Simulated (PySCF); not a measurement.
# CH5NO2Si2: core binding energies at several levels of theory, part 4 of 4

PySCF 2.14.0. Atoms count from 0. Earlier steps stand in the parts before.

### 8 Core holes by ΔSCF: SCAN, X2C

What the job is given:

```
{"job": {"kind": "xps", "basis": "def2-TZVP"}, "charge": 0, "multiplicity": 1}
N     -2.890842    -0.559421    -1.188173
C     -2.234152    -0.217179    -0.294106
Si    -1.023606     0.312569     1.024334
Si     1.024351    -0.048365    -0.059220
O      0.949587     0.675160    -1.551191
O      2.181835     0.713120     0.841614
H     -1.299311     1.749661     1.305646
H     -1.298244    -0.522857     2.227883
H      1.291476    -1.514278    -0.201001
H      0.350939     0.301557    -2.206608
H      3.079788     0.722143     0.494452
```

Level: delta-SCF UKS SCAN, def2-TZVP on the ionised atom, pcseg-1 elsewhere, spin-free X2C.

What it wrote:

```text
ground state, core basis on atom 0 (N), 134 functions
  cycle   1  E = -826.28655052  |g| = 9.67e-01
  cycle   2  E = -825.64185468  |g| = 1.99e+00
  cycle   3  E = -826.44160929  |g| = 3.48e-01
  cycle   4  E = -826.46267485  |g| = 1.85e-01
  cycle   5  E = -826.47001510  |g| = 3.64e-02
  cycle   6  E = -826.47029104  |g| = 1.45e-02
  cycle   7  E = -826.47032972  |g| = 4.33e-03
  cycle   8  E = -826.47033374  |g| = 1.24e-03
  cycle   9  E = -826.47033401  |g| = 2.90e-04
  E(ground) = -826.54370537 Eh
hole in N 1s of atom 0
  cycle   1  E = -810.87247278  |g| = 1.79e+00
  cycle   2  E = -806.07874744  |g| = 2.67e+00
  cycle   3  E = -810.48990461  |g| = 1.36e+00
  cycle   4  E = -811.31323300  |g| = 7.29e-01
  cycle   5  E = -811.48773224  |g| = 4.08e-01
  cycle   6  E = -811.53876762  |g| = 1.59e-01
  cycle   7  E = -811.55874161  |g| = 5.61e-02
  cycle   8  E = -811.56033713  |g| = 1.53e-02
  cycle   9  E = -811.56057297  |g| = 1.00e-02
  cycle  10  E = -811.56066125  |g| = 7.47e-03
  cycle  11  E = -811.56072078  |g| = 3.55e-03
  cycle  12  E = -811.56074454  |g| = 1.27e-03
  cycle  13  E = -811.56074568  |g| = 5.08e-04
  cycle  14  E = -811.56074679  |g| = 1.32e-04
  E(ion) = -811.63354271 Eh   <S^2> = 0.8166   hole on atom = 1.000   binding energy = 405.726 eV
ground state, core basis on atom 1 (C), 134 functions
  cycle   1  E = -826.46090330  |g| = 2.67e-02
  cycle   2  E = -826.45973664  |g| = 7.61e-02
  cycle   3  E = -826.46104844  |g| = 7.26e-03
  cycle   4  E = -826.46106178  |g| = 1.82e-03
  cycle   5  E = -826.46106152  |g| = 9.31e-04
  cycle   6  E = -826.46106119  |g| = 1.64e-04
  E(ground) = -826.53771270 Eh
hole in C 1s of atom 1
  cycle   1  E = -815.18761126  |g| = 1.46e+00
  cycle   2  E = -809.29505870  |g| = 2.65e+00
  cycle   3  E = -811.11837740  |g| = 2.04e+00
  cycle   4  E = -815.37661647  |g| = 8.84e-01
  cycle   5  E = -815.65092653  |g| = 3.90e-01
  cycle   6  E = -815.71369173  |g| = 1.08e-01
  cycle   7  E = -815.72215300  |g| = 4.10e-02
  cycle   8  E = -815.72324966  |g| = 1.33e-02
  cycle   9  E = -815.72337662  |g| = 9.02e-03
  cycle  10  E = -815.72345713  |g| = 4.78e-03
  cycle  11  E = -815.72351666  |g| = 2.57e-03
  cycle  12  E = -815.72353990  |g| = 1.23e-03
  cycle  13  E = -815.72354048  |g| = 4.02e-04
  E(ion) = -815.79765532 Eh   <S^2> = 0.8119   hole on atom = 1.000   binding energy = 292.252 eV
ground state, core basis on atom 2 (Si), 136 functions
  cycle   1  E = -826.48213933  |g| = 4.94e-02
  cycle   2  E = -826.47954995  |g| = 1.13e-01
  cycle   3  E = -826.48234366  |g| = 2.64e-02
  cycle   4  E = -826.48249537  |g| = 1.83e-03
  cycle   5  E = -826.48249519  |g| = 9.75e-04
  cycle   6  E = -826.48249543  |g| = 2.74e-04
  E(ground) = -826.51592257 Eh
hole in Si 1s of atom 2
  cycle   1  E = -757.50279634  |g| = 2.95e+00
  cycle   2  E = -756.93711130  |g| = 2.05e+00
  cycle   3  E = -757.12037794  |g| = 1.55e+00
  cycle   4  E = -758.31976478  |g| = 5.16e-01
  cycle   5  E = -758.40099616  |g| = 2.93e-01
  cycle   6  E = -758.44048605  |g| = 1.10e-01
  cycle   7  E = -758.44545770  |g| = 2.21e-02
  cycle   8  E = -758.44565938  |g| = 8.43e-03
  cycle   9  E = -758.44569739  |g| = 2.78e-03
  cycle  10  E = -758.44569787  |g| = 1.38e-03
  cycle  11  E = -758.44569992  |g| = 4.03e-04
  E(ion) = -758.48723450 Eh   <S^2> = 0.7522   hole on atom = 1.000   binding energy = 1851.155 eV
hole in Si 2p of atom 2
  cycle   1  E = -822.17565958  |g| = 1.18e+00
  cycle   2  E = -821.59679238  |g| = 1.37e+00
  cycle   3  E = -822.03553238  |g| = 9.68e-01
  cycle   4  E = -822.47025860  |g| = 2.40e-01
  cycle   5  E = -822.48830702  |g| = 1.41e-01
  cycle   6  E = -822.49666878  |g| = 5.37e-02
  cycle   7  E = -822.49794872  |g| = 1.28e-02
  cycle   8  E = -822.49802663  |g| = 3.71e-03
  cycle   9  E = -822.49803343  |g| = 1.70e-03
  cycle  10  E = -822.49803503  |g| = 4.61e-04
  E(ion) = -822.54388938 Eh   <S^2> = 0.7516   hole on atom = 1.003   binding energy = 108.085 eV
  2p3/2 = 107.840 eV   2p1/2 = 108.452 eV
ground state, core basis on atom 3 (Si), 136 functions
  cycle   1  E = -826.49819434  |g| = 6.23e-02
  cycle   2  E = -826.49802502  |g| = 6.39e-02
  cycle   3  E = -826.49875670  |g| = 1.81e-02
  cycle   4  E = -826.49881473  |g| = 5.31e-03
  cycle   5  E = -826.49881892  |g| = 3.55e-03
  cycle   6  E = -826.49882113  |g| = 7.33e-04
  cycle   7  E = -826.49882215  |g| = 1.08e-04
  E(ground) = -826.53208645 Eh
hole in Si 1s of atom 3
  cycle   1  E = -757.49989654  |g| = 2.95e+00
  cycle   2  E = -757.16715900  |g| = 1.95e+00
  cycle   3  E = -757.72195029  |g| = 1.11e+00
  cycle   4  E = -758.26182959  |g| = 5.95e-01
  cycle   5  E = -758.36810390  |g| = 3.58e-01
  cycle   6  E = -758.42857277  |g| = 1.00e-01
  cycle   7  E = -758.43268247  |g| = 1.83e-02
  cycle   8  E = -758.43282031  |g| = 4.47e-03
  cycle   9  E = -758.43283133  |g| = 1.64e-03
  cycle  10  E = -758.43283423  |g| = 8.53e-04
  cycle  11  E = -758.43283436  |g| = 3.75e-04
  E(ion) = -758.47344844 Eh   <S^2> = 0.7518   hole on atom = 1.000   binding energy = 1851.970 eV
hole in Si 2p of atom 3
  cycle   1  E = -822.18079559  |g| = 1.19e+00
  cycle   2  E = -821.91455247  |g| = 1.17e+00
  cycle   3  E = -822.37204095  |g| = 5.13e-01
  cycle   4  E = -822.45871624  |g| = 2.93e-01
  cycle   5  E = -822.49198678  |g| = 1.27e-01
  cycle   6  E = -822.49851855  |g| = 4.47e-02
  cycle   7  E = -822.49945139  |g| = 4.94e-03
  cycle   8  E = -822.49946289  |g| = 2.11e-03
  cycle   9  E = -822.49946550  |g| = 6.67e-04
  cycle  10  E = -822.49946525  |g| = 4.45e-04
  E(ion) = -822.54437272 Eh   <S^2> = 0.7520   hole on atom = 1.003   binding energy = 108.511 eV
  2p3/2 = 108.339 eV   2p1/2 = 108.952 eV
ground state, core basis on atom 4 (O), 134 functions
  cycle   1  E = -826.48663342  |g| = 5.14e-02
  cycle   2  E = -826.48554706  |g| = 9.22e-02
  cycle   3  E = -826.48708846  |g| = 9.69e-03
  cycle   4  E = -826.48709464  |g| = 8.38e-03
  cycle   5  E = -826.48711059  |g| = 2.21e-03
  cycle   6  E = -826.48711163  |g| = 3.57e-04
  E(ground) = -826.55912657 Eh
hole in O 1s of atom 4
  cycle   1  E = -805.86635071  |g| = 2.13e+00
  cycle   2  E = -804.75508030  |g| = 2.14e+00
  cycle   3  E = -806.41833287  |g| = 7.07e-01
  cycle   4  E = -806.44789430  |g| = 6.53e-01
  cycle   5  E = -806.61414947  |g| = 2.89e-01
  cycle   6  E = -806.65317969  |g| = 9.27e-02
  cycle   7  E = -806.65629332  |g| = 2.74e-02
  cycle   8  E = -806.65660700  |g| = 7.63e-03
  cycle   9  E = -806.65664631  |g| = 2.00e-03
  cycle  10  E = -806.65664974  |g| = 7.97e-04
  cycle  11  E = -806.65665098  |g| = 2.67e-04
  E(ion) = -806.73001973 Eh   <S^2> = 0.7607   hole on atom = 1.000   binding energy = 539.577 eV
```

It took 40 s on 1 thread of Arm Neoverse V1, shared host; peak memory 0.53 GiB.

The holes in one table. −ε is the ground-state orbital energy:

```csv
hole,stands for,environment,ΔSCF (eV; 2p as the shell's mean),−ε (eV),⟨S²⟩
N1s on N0,N0,nitrile nitrogen,405.73,386.2,0.817
C1s on C1,C1,nitrile carbon,292.25,274.4,0.812
Si1s on Si2,Si2,"silicon bonded to C, Si, 2 H",1851.15,1795.3,0.752
Si2p on Si2,Si2,"silicon bonded to C, Si, 2 H",108.04,97.2,0.752
Si1s on Si3,Si3,"silicon bonded to 2 O, Si, H",1851.97,1795.8,0.752
Si2p on Si3,Si3,"silicon bonded to 2 O, Si, H",108.54,97.6,0.752
O1s on O4,"O4, O5","oxygen bonded to Si, H",539.58,517.1,0.761
```

Each hole run stands for the others of its class of like atoms.

With the spin-orbit splitting: Si2 2p3/2 107.84, 2p1/2 108.45 eV; Si3 2p3/2 108.34, 2p1/2 108.95 eV. The table gives each 2p level as the mean over the whole 2p shell (two parts 2p3/2, one part 2p1/2), which differs a little from the single hole in the log.

### 9 Core holes by ΔSCF: SCAN, non-relativistic

Settings changed since step 8:

```diff
@@ -1,2 +1,2 @@
-{"job": {"kind": "xps", "basis": "def2-TZVP"}, "charge": 0, "multiplicity": 1}
+{"job": {"kind": "xps", "x2c": false}, "charge": 0, "multiplicity": 1}
 N     -2.890842    -0.559421    -1.188173
```

With the program's defaults for keys left out, this is: delta-SCF UKS SCAN, pcX-2 on the ionised atom, pcseg-1 elsewhere, non-relativistic.

What it wrote:

```text
ground state, core basis on atom 0 (N), 148 functions
  cycle   1  E = -825.04497635  |g| = 9.64e-01
  cycle   2  E = -824.41108466  |g| = 1.98e+00
  cycle   3  E = -825.19829456  |g| = 3.50e-01
  cycle   4  E = -825.21907030  |g| = 1.87e-01
  cycle   5  E = -825.22655546  |g| = 3.66e-02
  cycle   6  E = -825.22682784  |g| = 1.44e-02
  cycle   7  E = -825.22686426  |g| = 4.80e-03
  cycle   8  E = -825.22686672  |g| = 1.41e-03
  cycle   9  E = -825.22686789  |g| = 3.22e-04
  E(ground) = -825.30001738 Eh
hole in N 1s of atom 0
  cycle   1  E = -809.63506715  |g| = 1.84e+00
  cycle   2  E = -804.79450116  |g| = 2.87e+00
  cycle   3  E = -809.36176997  |g| = 1.32e+00
  cycle   4  E = -810.11140983  |g| = 7.37e-01
  cycle   5  E = -810.27518780  |g| = 4.11e-01
  cycle   6  E = -810.33211886  |g| = 1.24e-01
  cycle   7  E = -810.34396936  |g| = 5.11e-02
  cycle   8  E = -810.34531654  |g| = 1.61e-02
  cycle   9  E = -810.34556088  |g| = 8.93e-03
  cycle  10  E = -810.34563026  |g| = 7.08e-03
  cycle  11  E = -810.34568009  |g| = 3.52e-03
  cycle  12  E = -810.34569710  |g| = 1.16e-03
  cycle  13  E = -810.34569654  |g| = 4.49e-04
  E(ion) = -810.41836700 Eh   <S^2> = 0.8193   hole on atom = 1.000   binding energy = 404.950 eV
ground state, core basis on atom 1 (C), 148 functions
  cycle   1  E = -825.21754474  |g| = 4.20e-02
  cycle   2  E = -825.21699438  |g| = 5.31e-02
  cycle   3  E = -825.21725749  |g| = 4.01e-02
  cycle   4  E = -825.21762711  |g| = 4.76e-03
  cycle   5  E = -825.21763384  |g| = 1.18e-03
  cycle   6  E = -825.21763427  |g| = 2.29e-04
  E(ground) = -825.29403886 Eh
hole in C 1s of atom 1
  cycle   1  E = -813.94648825  |g| = 1.50e+00
  cycle   2  E = -807.97327978  |g| = 2.82e+00
  cycle   3  E = -810.20489727  |g| = 2.07e+00
  cycle   4  E = -814.19991385  |g| = 8.32e-01
  cycle   5  E = -814.39904811  |g| = 4.73e-01
  cycle   6  E = -814.48517094  |g| = 1.28e-01
  cycle   7  E = -814.49840559  |g| = 3.96e-02
  cycle   8  E = -814.49931239  |g| = 1.81e-02
  cycle   9  E = -814.49949389  |g| = 1.13e-02
  cycle  10  E = -814.49960314  |g| = 5.17e-03
  cycle  11  E = -814.49966321  |g| = 3.31e-03
  cycle  12  E = -814.49970232  |g| = 1.33e-03
  cycle  13  E = -814.49970496  |g| = 5.77e-04
  cycle  14  E = -814.49970560  |g| = 2.02e-04
  E(ion) = -814.57389636 Eh   <S^2> = 0.8217   hole on atom = 1.000   binding energy = 291.710 eV
ground state, core basis on atom 2 (Si), 159 functions
  cycle   1  E = -825.24876790  |g| = 3.43e-02
  cycle   2  E = -825.24735878  |g| = 8.21e-02
  cycle   3  E = -825.24889857  |g| = 1.30e-02
  cycle   4  E = -825.24893639  |g| = 2.56e-03
  cycle   5  E = -825.24893925  |g| = 1.02e-03
  cycle   6  E = -825.24893922  |g| = 1.69e-04
  E(ground) = -825.28311395 Eh
hole in Si 1s of atom 2
  cycle   1  E = -756.45683902  |g| = 4.32e+00
  cycle   2  E = -755.94830881  |g| = 2.41e+00
  cycle   3  E = -755.90203001  |g| = 1.70e+00
  cycle   4  E = -757.25839543  |g| = 7.38e-01
  cycle   5  E = -757.45164976  |g| = 3.53e-01
  cycle   6  E = -757.50763017  |g| = 1.30e-01
  cycle   7  E = -757.51382533  |g| = 3.92e-02
  cycle   8  E = -757.51444928  |g| = 1.16e-02
  cycle   9  E = -757.51451556  |g| = 3.69e-03
  cycle  10  E = -757.51451993  |g| = 2.19e-03
  cycle  11  E = -757.51452201  |g| = 3.89e-04
  E(ion) = -757.55564456 Eh   <S^2> = 0.7525   hole on atom = 1.000   binding energy = 1842.958 eV
hole in Si 2p of atom 2
  cycle   1  E = -820.94600036  |g| = 1.23e+00
  cycle   2  E = -820.39965145  |g| = 1.42e+00
  cycle   3  E = -820.83206170  |g| = 9.50e-01
  cycle   4  E = -821.24654884  |g| = 2.42e-01
  cycle   5  E = -821.26415805  |g| = 1.39e-01
  cycle   6  E = -821.27224289  |g| = 5.31e-02
  cycle   7  E = -821.27344848  |g| = 1.32e-02
  cycle   8  E = -821.27352566  |g| = 4.14e-03
  cycle   9  E = -821.27353213  |g| = 1.75e-03
  cycle  10  E = -821.27353489  |g| = 5.00e-04
  cycle  11  E = -821.27353425  |g| = 1.75e-04
  E(ion) = -821.31893215 Eh   <S^2> = 0.7519   hole on atom = 1.002   binding energy = 107.871 eV
  2p3/2 = 107.624 eV   2p1/2 = 108.242 eV
ground state, core basis on atom 3 (Si), 159 functions
  cycle   1  E = -825.26444056  |g| = 4.44e-02
  cycle   2  E = -825.26448577  |g| = 3.65e-02
  cycle   3  E = -825.26476472  |g| = 9.69e-03
  cycle   4  E = -825.26476670  |g| = 9.90e-03
  cycle   5  E = -825.26478531  |g| = 2.43e-03
  cycle   6  E = -825.26478861  |g| = 7.56e-04
  cycle   7  E = -825.26478617  |g| = 1.10e-04
  E(ground) = -825.29881872 Eh
hole in Si 1s of atom 3
  cycle   1  E = -756.45360247  |g| = 4.32e+00
  cycle   2  E = -756.20344910  |g| = 2.31e+00
  cycle   3  E = -756.63519314  |g| = 1.24e+00
  cycle   4  E = -757.23664369  |g| = 7.36e-01
  cycle   5  E = -757.40149377  |g| = 4.46e-01
  cycle   6  E = -757.49606701  |g| = 1.12e-01
  cycle   7  E = -757.50046033  |g| = 4.11e-02
  cycle   8  E = -757.50118304  |g| = 5.96e-03
  cycle   9  E = -757.50120223  |g| = 2.29e-03
  cycle  10  E = -757.50120678  |g| = 5.95e-04
  cycle  11  E = -757.50120696  |g| = 4.07e-04
  E(ion) = -757.54147566 Eh   <S^2> = 0.7521   hole on atom = 1.000   binding energy = 1843.771 eV
hole in Si 2p of atom 3
  cycle   1  E = -820.95004873  |g| = 1.23e+00
  cycle   2  E = -820.69617010  |g| = 1.23e+00
  cycle   3  E = -821.16023882  |g| = 4.91e-01
  cycle   4  E = -821.23383889  |g| = 2.92e-01
  cycle   5  E = -821.26492500  |g| = 1.38e-01
  cycle   6  E = -821.27278642  |g| = 4.64e-02
  cycle   7  E = -821.27377057  |g| = 5.33e-03
  cycle   8  E = -821.27378144  |g| = 2.62e-03
  cycle   9  E = -821.27378552  |g| = 3.97e-04
  E(ion) = -821.31847747 Eh   <S^2> = 0.7521   hole on atom = 1.003   binding energy = 108.311 eV
  2p3/2 = 108.133 eV   2p1/2 = 108.752 eV
ground state, core basis on atom 4 (O), 148 functions
  cycle   1  E = -825.24388261  |g| = 6.34e-02
  cycle   2  E = -825.24324349  |g| = 7.19e-02
  cycle   3  E = -825.24406313  |g| = 2.87e-02
  cycle   4  E = -825.24418136  |g| = 1.07e-02
  cycle   5  E = -825.24420597  |g| = 4.57e-03
  cycle   6  E = -825.24420806  |g| = 4.07e-04
  E(ground) = -825.31613809 Eh
hole in O 1s of atom 4
  cycle   1  E = -804.63713958  |g| = 2.21e+00
  cycle   2  E = -803.46855522  |g| = 2.39e+00
  cycle   3  E = -805.25756488  |g| = 6.44e-01
  cycle   4  E = -805.22043568  |g| = 6.83e-01
  cycle   5  E = -805.41412656  |g| = 2.74e-01
  cycle   6  E = -805.44953698  |g| = 8.74e-02
  cycle   7  E = -805.45225029  |g| = 2.92e-02
  cycle   8  E = -805.45261046  |g| = 7.44e-03
  cycle   9  E = -805.45264574  |g| = 1.98e-03
  cycle  10  E = -805.45265012  |g| = 7.78e-04
  cycle  11  E = -805.45265106  |g| = 2.70e-04
  E(ion) = -805.52551779 Eh   <S^2> = 0.7614   hole on atom = 1.000   binding energy = 538.530 eV
```

Wall time 42 s (1 thread of Arm Neoverse V1, shared host); peak memory 0.6 GiB.

The holes in one table. −ε is the ground-state orbital energy:

```csv
hole,stands for,environment,ΔSCF (eV; 2p as the shell's mean),−ε (eV),⟨S²⟩
N1s on N0,N0,nitrile nitrogen,404.95,386.1,0.819
C1s on C1,C1,nitrile carbon,291.71,274.4,0.822
Si1s on Si2,Si2,"silicon bonded to C, Si, 2 H",1842.96,1790.1,0.752
Si2p on Si2,Si2,"silicon bonded to C, Si, 2 H",107.83,97.2,0.752
Si1s on Si3,Si3,"silicon bonded to 2 O, Si, H",1843.77,1790.6,0.752
Si2p on Si3,Si3,"silicon bonded to 2 O, Si, H",108.34,97.5,0.752
O1s on O4,"O4, O5","oxygen bonded to Si, H",538.53,516.8,0.761
```

Each hole run stands for the others of its class of like atoms.

With the spin-orbit splitting: Si2 2p3/2 107.62, 2p1/2 108.24 eV; Si3 2p3/2 108.13, 2p1/2 108.75 eV. The table gives each 2p level as the mean over the whole 2p shell (two parts 2p3/2, one part 2p1/2), which differs a little from the single hole in the log.

### 10 Results

This closing draws on all 4 parts.

| quantity | value |
| --- | --- |
| Si1s binding energies, SCAN/pcX-2 | Si3 1848.12, Si2 1847.31 eV |
| Si2p binding energies, SCAN/pcX-2 | Si3 108.29, Si2 107.79 eV |
| N1s binding energies, SCAN/pcX-2 | N0 405.16 eV |
| C1s binding energies, SCAN/pcX-2 | C1 291.81 eV |
| O1s binding energies, SCAN/pcX-2 | O4 538.91 eV |
| Si1s binding energies, B3LYP/pcX-2 | Si3 1846.77, Si2 1845.94 eV |
| Si2p binding energies, B3LYP/pcX-2 | Si3 108.27, Si2 107.74 eV |
| N1s binding energies, B3LYP/pcX-2 | N0 405.25 eV |
| C1s binding energies, B3LYP/pcX-2 | C1 291.96 eV |
| O1s binding energies, B3LYP/pcX-2 | O4 538.70 eV |
| Si1s binding energies, PBE0/pcX-2 | Si3 1845.96, Si2 1845.14 eV |
| Si2p binding energies, PBE0/pcX-2 | Si3 107.96, Si2 107.44 eV |
| N1s binding energies, PBE0/pcX-2 | N0 404.74 eV |
| C1s binding energies, PBE0/pcX-2 | C1 291.43 eV |
| O1s binding energies, PBE0/pcX-2 | O4 538.18 eV |
| Si1s binding energies, PBE/pcX-2 | Si3 1844.69, Si2 1843.90 eV |
| Si2p binding energies, PBE/pcX-2 | Si3 107.53, Si2 107.03 eV |
| N1s binding energies, PBE/pcX-2 | N0 404.23 eV |
| C1s binding energies, PBE/pcX-2 | C1 290.86 eV |
| O1s binding energies, PBE/pcX-2 | O4 537.87 eV |
| Si1s binding energies, HF/pcX-2 | Si3 1849.23, Si2 1848.36 eV |
| Si2p binding energies, HF/pcX-2 | Si3 107.94, Si2 107.38 eV |
| O1s binding energies, HF/pcX-2 | O4 538.34 eV |
| Si1s binding energies, SCAN/pcX-1 | Si3 1848.29, Si2 1847.34 eV |
| Si2p binding energies, SCAN/pcX-1 | Si3 108.58, Si2 107.91 eV |
| N1s binding energies, SCAN/pcX-1 | N0 405.20 eV |
| C1s binding energies, SCAN/pcX-1 | C1 291.83 eV |
| O1s binding energies, SCAN/pcX-1 | O4 539.01 eV |
| Si1s binding energies, SCAN/def2-TZVP | Si3 1851.97, Si2 1851.15 eV |
| Si2p binding energies, SCAN/def2-TZVP | Si3 108.54, Si2 108.04 eV |
| N1s binding energies, SCAN/def2-TZVP | N0 405.73 eV |
| C1s binding energies, SCAN/def2-TZVP | C1 292.25 eV |
| O1s binding energies, SCAN/def2-TZVP | O4 539.58 eV |
| Si1s binding energies, SCAN/pcX-2, non-relativistic | Si3 1843.77, Si2 1842.96 eV |
| Si2p binding energies, SCAN/pcX-2, non-relativistic | Si3 108.34, Si2 107.83 eV |
| N1s binding energies, SCAN/pcX-2, non-relativistic | N0 404.95 eV |
| C1s binding energies, SCAN/pcX-2, non-relativistic | C1 291.71 eV |
| O1s binding energies, SCAN/pcX-2, non-relativistic | O4 538.53 eV |

What this shows: Single values in the summary come from the first sound run of each kind (SCAN/pcX-2), which need not be the best level. At SCAN/pcX-2: The Si1s levels kept as sound span 0.81 eV, from Si2 (silicon bonded to C, Si, 2 H) up to Si3 (silicon bonded to 2 O, Si, H). At PBE0/pcX-2: The Si1s levels kept as sound span 0.82 eV, from Si2 (silicon bonded to C, Si, 2 H) up to Si3 (silicon bonded to 2 O, Si, H). At PBE0/pcX-2: Si3 (silicon bonded to 2 O, Si, H) binds its Si2p electron 0.52 eV more tightly than Si2 (silicon bonded to C, Si, 2 H). At PBE/pcX-2: Si3 (silicon bonded to 2 O, Si, H) binds its Si1s electron 0.79 eV more tightly than Si2 (silicon bonded to C, Si, 2 H). At HF/pcX-2: Si3 (silicon bonded to 2 O, Si, H) binds its Si1s electron 0.87 eV more tightly than Si2 (silicon bonded to C, Si, 2 H). At HF/pcX-2: Si3 (silicon bonded to 2 O, Si, H) binds its Si2p electron 0.57 eV more tightly than Si2 (silicon bonded to C, Si, 2 H). At SCAN/pcX-1: The Si2p levels kept as sound span 0.66 eV, from Si2 (silicon bonded to C, Si, 2 H) up to Si3 (silicon bonded to 2 O, Si, H). At SCAN/def2-TZVP: The Si2p levels kept as sound span 0.50 eV, from Si2 (silicon bonded to C, Si, 2 H) up to Si3 (silicon bonded to 2 O, Si, H). At SCAN/pcX-2, non-relativistic: Si3 (silicon bonded to 2 O, Si, H) binds its Si2p electron 0.51 eV more tightly than Si2 (silicon bonded to C, Si, 2 H).
